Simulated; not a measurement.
**LuZn2P2 (P-3m1): the equilibrium volume**

At what volume is LuZn2P2 (P-3m1) free of pressure?

Method: DFT PBE, scalar-relativistic, plane waves, PAW.

1 further run of the same task is left out (set aside as unsound or not needed).

### 1 Starting point

The structure is trigonal, space group P-3m1 (No. 164). The conventional cell has a = 4.040 Å, b = 4.040 Å, c = 6.786 Å, α = 90.00°, β = 90.00°, γ = 120.00°. Lu (site symmetry -3m) has 6 P at 2.95 Å as nearest neighbours. P (site symmetry 3m) has 4 Zn at 2.43 to 2.50 Å and 3 Lu at 2.95 Å as nearest neighbours. Zn (site symmetry 3m) has 4 P at 2.43 to 2.50 Å as nearest neighbours.

Structure file:

```cif
data_structure
_symmetry_space_group_name_H-M 'P 1'
_symmetry_Int_Tables_number 1
_cell_length_a 4.0397
_cell_length_b 4.0397
_cell_length_c 6.7862
_cell_angle_alpha 90.000
_cell_angle_beta 90.000
_cell_angle_gamma 120.000
_cell_volume 95.91
loop_
_atom_site_label
_atom_site_type_symbol
_atom_site_fract_x
_atom_site_fract_y
_atom_site_fract_z
_atom_site_occupancy
Lu1 Lu 0.00000 0.00000 0.00000 1
P1 P 0.66667 0.33333 0.73339 1
P2 P 0.33333 0.66667 0.26661 1
Zn1 Zn 0.66667 0.33333 0.36492 1
Zn2 Zn 0.33333 0.66667 0.63508 1
```

### 2 At the starting volume (PBE, 6×6×4 mesh)

The input, input.yaml:

```yaml
crystal:
  lattice:
    - [4.0397451571, -2.9e-09, 0.0]
    - [-2.0198725761, 3.4985219323, 0.0]
    - [0.0, 0.0, 6.7862462129]
  atoms:
    - { symbol: Lu, position: [0.0, 0.0, 0.0] }
    - { symbol: P, position: [0.6666666667, 0.3333333333, 0.7333918002] }
    - { symbol: P, position: [0.3333333333, 0.6666666667, 0.2666081998] }
    - { symbol: Zn, position: [0.6666666667, 0.3333333333, 0.364924485] }
    - { symbol: Zn, position: [0.3333333333, 0.6666666667, 0.635075515] }
basis:
  ecutwfc: 420
kpoints:
  mp_grid: { grid: [6, 6, 4] }
hamiltonian:
  xc: pbe
scf:
  occupations: { method: gaussian, width: 0.1 }
output:
  forces: true
  stress: true
  eigenvalues: true
```

The run is started by

```
> dft run input.yaml --threads 8 --pin off --max-ram 14336MiB --backend cpu --events-out ev --progress --plain --runs-dir out
```

Output:

```text
Warning: RAYON_NUM_THREADS=8 ignored (pool sized by the plan → 8); use --threads N
Engine: dft, aarch64-unknown-linux-gnu
Pseudopotentials: kind: paw
Pseudopotential: Lu, paw, valence charge 25, recommended cutoff 420 eV (normal), Lu.paw
Pseudopotential: P, paw, valence charge 5, recommended cutoff 420 eV (normal), P.paw
Pseudopotential: Zn, paw, valence charge 12, recommended cutoff 420 eV (normal), Zn.paw
Functional definition: PBE
  parameter kappa = 0.804
  parameter beta = 0.06672455060314922
  exchange = pbe_x(kappa = kappa, mu = beta*pi^2/3)
  correlation = pbe_c(beta = beta)
Crystal: 5 atoms, lattice volume = 95.911 Å³
Basis set: ecut = 420 eV, 1883 PW (Γ), exchange–correlation on 60×60×96 points (8 copies of the dense FFT grid, shifted against one another)
Bands: 36, of which v1, the nominal top of the filled ones, is band 30 counted from 1 (29 counted from 0)
Symmetry: 12 space group operations
Space group: P-3m1 (ITA 164), of the structure as read, at distance tolerance 4.6e-5 Å
k-points: 24 of 144
Non-local potential: Lu, projectors of the file, l = 0: 3, l = 1: 2, l = 2: 2, l = 3: 3
Non-local potential: P, projectors of the file, l = 0: 2, l = 1: 2, l = 2: 2
Non-local potential: Zn, projectors of the file, l = 0: 2, l = 1: 2, l = 2: 3, l = 3: 1
PAW form: soft (Blöchl's): semilocal exchange-correlation on the pseudo side does not see the compensation charge
PAW one-centre angular grid: Lu, 590 points (default); XC on 64 Gauss nodes
PAW one-centre angular grid: P, 110 points (default); XC on 64 Gauss nodes
PAW one-centre angular grid: Zn, 590 points (default); XC on 64 Gauss nodes
Initial density: superposition of atomic densities (neutral atoms: chi_scale 0, normalization atom), corrected by the library's trained network
Initial wavefunctions: pseudopotential atomic-orbital guess
Functional: x = pbe(κ = 0.804, μ = 0.2195149727645171), c = pbe(β = 0.06672455060314922)
SCF iter   1: F=—  HF=-22884.711002 eV  |F-HF|=—  |Δ(HF+E_count)|=         —  Δρ=3.58e-3  dr2=5.99e-2  ethr=1.77e-3  ⟨swp⟩=7.4  Hψ=4316  notcnv=0
preconditioner: auto → LDOS  [metal: Δε(μ)=0.069 eV  Ē_g=11.117 eV  σ=0.100 eV  W_gap=0.37  n_scr=22 (ndim 8)  ℏωp=28.6 eV  f_vac=0.015  D(μ)=1.90/eV (n_scr^D=10)  β→1.0]
SCF iter   2: F=—  HF=-22884.700895 eV  |F-HF|=—  |Δ(HF+E_count)|=   1.01e-2  Δρ=1.77e-3  dr2=3.44e-3  ethr=1.02e-4  ⟨swp⟩=2.1  Hψ=1827  notcnv=0  defer=12
SCF iter   3: F=—  HF=-22884.701399 eV  |F-HF|=—  |Δ(HF+E_count)|=   5.04e-4  Δρ=1.32e-3  dr2=2.18e-3  ethr=5.83e-6  ⟨swp⟩=3.0  Hψ=1754  notcnv=0  defer=13
SCF iter   4: F=—  HF=-22884.700161 eV  |F-HF|=—  |Δ(HF+E_count)|=   1.24e-3  Δρ=6.61e-4  dr2=3.36e-4  ethr=3.70e-6  ⟨swp⟩=3.0  Hψ=1991  notcnv=0  defer=5
SCF iter   5: F=—  HF=-22884.699903 eV  |F-HF|=—  |Δ(HF+E_count)|=   2.58e-4  Δρ=1.34e-4  dr2=1.97e-5  ethr=5.69e-7  ⟨swp⟩=3.0  Hψ=2082  notcnv=0  defer=4
SCF iter   6: F=—  HF=-22884.699905 eV  |F-HF|=—  |Δ(HF+E_count)|=   1.88e-6  Δρ=7.10e-5  dr2=2.98e-6  ethr=3.34e-8  ⟨swp⟩=2.0  Hψ=1463  notcnv=0  defer=5
SCF iter   7: F=—  HF=-22884.699904 eV  |F-HF|=—  |Δ(HF+E_count)|=   6.41e-7  Δρ=3.12e-5  dr2=6.49e-7  ethr=5.05e-9  ⟨swp⟩=2.1  Hψ=1540  notcnv=0  defer=5
SCF iter   8: F=-22884.699904 eV  HF=-22884.699904 eV  |F-HF|=9.70e-9  |Δ(HF+E_count)|=   6.04e-8  Δρ=1.13e-5  dr2=8.58e-8  ethr=1.69e-10  ⟨swp⟩=10.8  Hψ=5650  notcnv=0
SCF 1 converged in 8 iterations: F = -22884.699904 eV  dr2 = 8.58e-8
SCF converged after 8 iterations
Free energy (F): -22884.699904 eV
Harris-Foulkes:  -22884.699904 eV  (|F-HF|=9.70e-9)
Internal energy: -22884.690319 eV  (E = F + TS)
E sigma→0 (E₀):  -22884.695111 eV
Entropy (-TS):   -0.009585 eV (-1.917 meV/atom)
Fermi energy:    11.531444 eV
--- Per-component energies (eV) ---
  E_band       = 42.400122
  E_kinetic    = 818.841578
  E_local      = -10983.979269  (includes V_loc(G=0)·N_el)
  E_nonlocal   = 1867.377165
  E_hartree    = 4636.562681
  E_xc         = -616.466114
  E_vxc        = -485.012239  (∫ρ·V_xc dr)
  E_paw        = -12164.054757  (= ΣΔE_a)
  E_vpaw       = -447.951276  (= ΣTr[D̂ρ^β])
  E_aug_tail   = -0.000706  (compensation charges beyond the density's cutoff)
  E_ewald      = -6442.970897
  E_smearing   = -0.009585  (= −TS)
  E_closure    = -0.000000  (closes the sum)
  Σ components = -22884.699904   (vs F -22884.699904, Δ=0.00e0)
--- Forces (eV/Å), atoms counted from 1 ---
  atom   1  Lu    -0.00000000     0.00000000     0.00000000
  atom   2  P      0.00000000     0.00000000     0.71466910
  atom   3  P     -0.00000000     0.00000000    -0.71466910
  atom   4  Zn    -0.00000000     0.00000000    -0.34878298
  atom   5  Zn     0.00000000    -0.00000000     0.34878298
  max |Σ_I F_I| component: 3.33e-16 eV/Å
--- Stress (GPa, compression-positive) ---
       -2.602794      -0.000000      -0.000000
       -0.000000      -2.602794       0.000000
       -0.000000       0.000000      -5.877911
  P = ⅓ Tr σ = -3.6945 GPa (-36.945 kbar)
--- Band table (eV; the first three rows and the last of 24) ---
  k-point 0: bands = ["-45.9612", "-16.6327", "-16.5974", "-16.5974", "-1.7340", "-0.3380", "2.9129", "2.9129", "2.9798", "2.9798", "3.2460", "3.2460", "3.2850", "3.3542", "3.4958", "3.4958", "4.4812", "5.2605", "5.2715", "5.2715", "5.2951", "5.2987", "5.2987", "5.3066", "8.6286", "8.6286", "10.1672", "10.2129", "10.2129", "11.1856", "11.4169", "11.9658", "12.3457", "12.3457", "13.1948", "13.1948"]
  k-point 1: bands = ["-45.9612", "-16.6328", "-16.5974", "-16.5974", "-1.5986", "-0.5598", "2.9075", "2.9075", "2.9836", "2.9836", "3.0499", "3.2504", "3.2504", "3.3867", "3.4923", "3.4923", "5.0426", "5.2705", "5.2705", "5.2784", "5.2985", "5.2985", "5.3066", "5.4218", "8.7837", "8.7837", "8.8291", "9.8573", "9.8573", "11.0601", "12.1453", "12.3881", "12.3881", "12.8355", "13.5216", "13.5216"]
  k-point 2: bands = ["-45.9612", "-16.6329", "-16.5974", "-16.5974", "-1.3731", "-0.8674", "2.9025", "2.9025", "2.9301", "2.9872", "2.9872", "3.2547", "3.2547", "3.3893", "3.4888", "3.4888", "5.1819", "5.2694", "5.2694", "5.2821", "5.2983", "5.2983", "5.3066", "6.2594", "7.5900", "9.1210", "9.1210", "9.3633", "9.3633", "11.0032", "12.3247", "12.3247", "12.3412", "13.9240", "14.2997", "14.2997"]
  k-point 23: bands = ["-45.9590", "-16.6545", "-16.6545", "-16.6151", "-0.1016", "-0.1016", "3.0703", "3.0703", "3.1022", "3.1451", "3.1520", "3.2597", "3.2597", "3.3725", "3.6407", "3.6407", "4.9568", "4.9568", "5.2725", "5.2858", "5.2858", "5.2931", "5.3008", "5.3237", "5.3237", "6.1212", "6.8483", "8.1561", "8.1561", "11.9462", "11.9462", "13.5350", "14.6335", "14.6335", "14.9166", "15.1727"]
```

Wall time 1.2 s (8 threads of Arm Neoverse V1, shared host); peak memory 0.55 GiB.

In short: volume 19.182 Å³/atom, pressure -3.69 GPa, no gap.

### 3 Relaxing cell and atoms (PBE, 6×6×4 mesh)

Edit input.yaml of step 2 so:

```diff
@@ -23 +23,6 @@
   eigenvalues: true
+relax:
+  adjacent_minimum: "off"
+  f_tol: 0.05
+  max_steps: 50
+  cell: { stress_tol: 0.5 }
```

The run is started by

```
> dft run input.yaml --threads 8 --pin off --max-ram 14336MiB --backend cpu --events-out ev --progress --plain --runs-dir out
```

Output:

```text
Warning: RAYON_NUM_THREADS=8 ignored (pool sized by the plan → 8); use --threads N
[... 10 set-up lines as earlier in the session ...]
Crystal: 5 atoms, lattice volume = 95.911 Å³
Basis set: ecut = 420 eV, 1883 PW (Γ), exchange–correlation on 60×60×96 points (8 copies of the dense FFT grid, shifted against one another)
Bands: 36, of which v1, the nominal top of the filled ones, is band 30 counted from 1 (29 counted from 0)
[... 2 set-up lines as earlier in the session ...]
k-points: 24 of 144
[... 10 set-up lines as earlier in the session ...]
SCF iter   1: F=—  HF=-22884.711002 eV  |F-HF|=—  |Δ(HF+E_count)|=         —  Δρ=3.58e-3  dr2=5.99e-2  ethr=1.77e-3  ⟨swp⟩=7.4  Hψ=4316  notcnv=0
preconditioner: auto → LDOS  [metal: Δε(μ)=0.069 eV  Ē_g=11.117 eV  σ=0.100 eV  W_gap=0.37  n_scr=22 (ndim 8)  ℏωp=28.6 eV  f_vac=0.015  D(μ)=1.90/eV (n_scr^D=10)  β→1.0]
SCF iter   2: F=—  HF=-22884.700895 eV  |F-HF|=—  |Δ(HF+E_count)|=   1.01e-2  Δρ=1.77e-3  dr2=3.44e-3  ethr=1.02e-4  ⟨swp⟩=2.1  Hψ=1827  notcnv=0  defer=12
SCF iter   3: F=—  HF=-22884.701398 eV  |F-HF|=—  |Δ(HF+E_count)|=   5.03e-4  Δρ=1.32e-3  dr2=2.18e-3  ethr=5.83e-6  ⟨swp⟩=3.0  Hψ=1754  notcnv=0  defer=13
SCF iter   4: F=—  HF=-22884.700161 eV  |F-HF|=—  |Δ(HF+E_count)|=   1.24e-3  Δρ=6.61e-4  dr2=3.36e-4  ethr=3.70e-6  ⟨swp⟩=3.0  Hψ=1991  notcnv=0  defer=5
SCF iter   5: F=—  HF=-22884.699905 eV  |F-HF|=—  |Δ(HF+E_count)|=   2.55e-4  Δρ=1.34e-4  dr2=1.97e-5  ethr=5.69e-7  ⟨swp⟩=3.0  Hψ=2082  notcnv=0  defer=4
SCF iter   6: F=—  HF=-22884.699905 eV  |F-HF|=—  |Δ(HF+E_count)|=   7.89e-7  Δρ=7.10e-5  dr2=2.98e-6  ethr=3.34e-8  ⟨swp⟩=2.0  Hψ=1463  notcnv=0  defer=5
SCF iter   7: F=—  HF=-22884.699904 eV  |F-HF|=—  |Δ(HF+E_count)|=   6.40e-7  Δρ=3.12e-5  dr2=6.49e-7  ethr=5.05e-9  ⟨swp⟩=2.1  Hψ=1535  notcnv=0  defer=5
SCF iter   8: F=-22884.699904 eV  HF=-22884.699904 eV  |F-HF|=9.64e-9  |Δ(HF+E_count)|=   6.02e-8  Δρ=1.13e-5  dr2=8.58e-8  ethr=1.69e-10  ⟨swp⟩=10.8  Hψ=5661  notcnv=0
SCF 1 converged in 8 iterations: F = -22884.699904 eV  dr2 = 8.58e-8
relax step   1: F+E_penalty+E_count = -22884.69990403 eV  Δ(F+E_penalty+E_count) = +0.000e0 eV  max|allowed force component| = 7.147e-1 eV/Å  Δτ_max = 0.0000 Å  P = -3.694 GPa  Ω = 95.911 Å³  (8 SCF iters, dr2 threshold 1.00e-7 eV, accepted)
[... 15 lines left out ...]
relax step   2: F+E_penalty+E_count = -22884.90636906 eV  Δ(F+E_penalty+E_count) = -2.065e-1 eV  max|allowed force component| = 1.448e-1 eV/Å  Δτ_max = 0.1058 Å  P = +0.557 GPa  Ω = 90.189 Å³  energy of the carried Pulay correction = +2.580e-3 eV  (8 SCF iters, dr2 threshold 5.00e-7 eV, accepted)
[... 11 lines left out ...]
relax step   3: F+E_penalty+E_count = -22884.93285886 eV  Δ(F+E_penalty+E_count) = -2.649e-2 eV  max|allowed force component| = 1.172e-1 eV/Å  Δτ_max = 0.0429 Å  P = +0.388 GPa  Ω = 90.408 Å³  energy of the carried Pulay correction = +2.479e-3 eV  (6 SCF iters, dr2 threshold 5.00e-7 eV, accepted)
[... 10 lines left out ...]
relax step   4: F+E_penalty+E_count = -22884.93675382 eV  Δ(F+E_penalty+E_count) = -3.895e-3 eV  max|allowed force component| = 1.382e-2 eV/Å  Δτ_max = 0.0168 Å  P = -0.066 GPa  Ω = 90.906 Å³  energy of the carried Pulay correction = +2.248e-3 eV  (6 SCF iters, dr2 threshold 5.00e-7 eV, accepted)
[... 11 lines left out ...]
relax step   5: F+E_penalty+E_count = -22884.93503832 eV  Δ(F+E_penalty+E_count) = +1.715e-3 eV  max|allowed force component| = 1.343e-2 eV/Å  Δτ_max = 0.0000 Å  P = -0.075 GPa  Ω = 90.906 Å³  stress off target by 1.02e-1 GPa  SCF on the basis re-selected at this cell (its energy is not comparable with the rows above)  (6 SCF iters)
basis re-selected at this cell: Δ(F+E_penalty+E_count) = +1.715e-3 eV, ΔP = -0.009 GPa vs the last step (what re-selecting the basis moved, of the pressure what is left beyond the Pulay correction that the steps carried, after the strain that the cell walked since its last selection, with what the two solves' SCF thresholds leave and, on support functions, any second-order correction that the steps lacked; it is no measure of the basis error at this ecutwfc). The dense FFT grid was sized anew with the basis: this SCF ran on 30×30×45 points, the steps before it on 30×30×48, so part of this shift can come from that change (see relax.cell in the input reference). This SCF's stress stands 1.02e-1 GPa from its target on what of the cell is left free (relax.cell.stress_tol is 5.00e-1 GPa) and its largest allowed force component is 1.34e-2 eV/Å (relax.f_tol is 5.00e-2 eV/Å): within both
SCF converged after 6 iterations
Free energy (F): -22884.935038 eV
Harris-Foulkes:  -22884.935038 eV  (|F-HF|=2.24e-9)
Internal energy: -22884.926951 eV  (E = F + TS)
E sigma→0 (E₀):  -22884.930995 eV
Entropy (-TS):   -0.008087 eV (-1.617 meV/atom)
Fermi energy:    12.250644 eV
--- Per-component energies (eV) ---
  E_band       = 87.333307
  E_kinetic    = 823.514879
  E_local      = -10867.800588  (includes V_loc(G=0)·N_el)
  E_nonlocal   = 1866.787679
  E_hartree    = 4600.252331
  E_xc         = -618.576357
  E_vxc        = -487.821996  (∫ρ·V_xc dr)
  E_paw        = -12163.816249  (= ΣΔE_a)
  E_vpaw       = -447.849089  (= ΣTr[D̂ρ^β])
  E_aug_tail   = -0.000686  (compensation charges beyond the density's cutoff)
  E_ewald      = -6525.287960
  E_smearing   = -0.008087  (= −TS)
  E_closure    = 0.000000  (closes the sum)
  Σ components = -22884.935038   (vs F -22884.935038, Δ=0.00e0)
--- Forces (eV/Å), atoms counted from 1 ---
  atom   1  Lu     0.00000000     0.00000000     0.00000000
  atom   2  P     -0.00000000     0.00000000    -0.00416406
  atom   3  P     -0.00000000    -0.00000000     0.00416406
  atom   4  Zn     0.00000000     0.00000000     0.01343410
  atom   5  Zn    -0.00000000    -0.00000000    -0.01343410
  max |Σ_I F_I| component: 1.16e-17 eV/Å
--- Stress (GPa, compression-positive) ---
       -0.060886      -0.000000       0.000000
       -0.000000      -0.060886      -0.000000
        0.000000      -0.000000      -0.102467
  P = ⅓ Tr σ = -0.0747 GPa (-0.747 kbar)
--- Band table (eV; the first three rows and the last of 24) ---
  k-point 0: bands = ["-44.9832", "-15.6980", "-15.6607", "-15.6607", "-1.1901", "0.4609", "3.6051", "3.6051", "3.6530", "3.6530", "3.9111", "3.9111", "4.0116", "4.0990", "4.1519", "4.1519", "5.1705", "6.2048", "6.2151", "6.2151", "6.2492", "6.2492", "6.2502", "6.2631", "8.8467", "8.8467", "10.8160", "10.8160", "11.1741", "11.4406", "12.5643", "12.7147", "12.7147", "13.0228", "14.2325", "14.2325"]
[... 3 lines left out ...]
--- Relaxed structure (4 steps of the walk, 4 accepted, 1 SCFs on fresh bases) ---
  F+E_penalty+E_count = -22884.93503832 eV   max|allowed force component| = 1.343e-2 eV/Å   (the final SCF, on the basis selected at the relaxed cell)
  cell:  # Å, volume = 90.9060 Å³
    - [4.079302574646842, -2.892557548261444e-9, -3.142742574273626e-17]
    - [-2.039651284818393, 3.532779660813711, 1.5713712871368132e-17]
    - [-5.2793985916022936e-17, 3.7435254864029576e-26, 6.307977345236738]
  atoms:
    - { symbol: Lu, position: [1.7875305129020745e-34, -7.156476275884638e-35, 2.967364920549937e-67] }
    - { symbol: P, position: [0.6666666666666665, 0.33333333333333337, 0.746058909628433] }
    - { symbol: P, position: [0.3333333333333332, 0.6666666666666665, 0.2539410903715668] }
    - { symbol: Zn, position: [0.6666666666666665, 0.33333333333333337, 0.3490157428657746] }
    - { symbol: Zn, position: [0.3333333333333332, 0.6666666666666665, 0.6509842571342253] }
```

Wall time 6.4 s (8 threads of Arm Neoverse V1, shared host); peak memory 0.58 GiB.

The steps of the relaxation:

| step | energy from step 1 (meV/atom) | largest force component (eV/Å) | pressure (GPa) | volume (Å³/atom) |
| --- | --- | --- | --- | --- |
| 1 | 0.0 | 0.715 | -3.69 | 19.182 |
| 2 | -41.3 | 0.145 | 0.56 | 18.038 |
| 3 | -46.6 | 0.117 | 0.39 | 18.082 |
| 4 | -47.4 | 0.014 | -0.07 | 18.181 |
| 5 | -47.0 | 0.013 | -0.07 | 18.181 |

Step 1 is the start. Step 5 repeats the geometry before it on a plane-wave basis chosen anew for the final cell, which shifts the energy by +0.3 meV/atom. The run keeps the 12 symmetry operations that it found, so it can't reach a distortion that breaks them.

In short: volume 18.181 Å³/atom, pressure -0.07 GPa, metallic.

(Continued in part 2 of 2.)
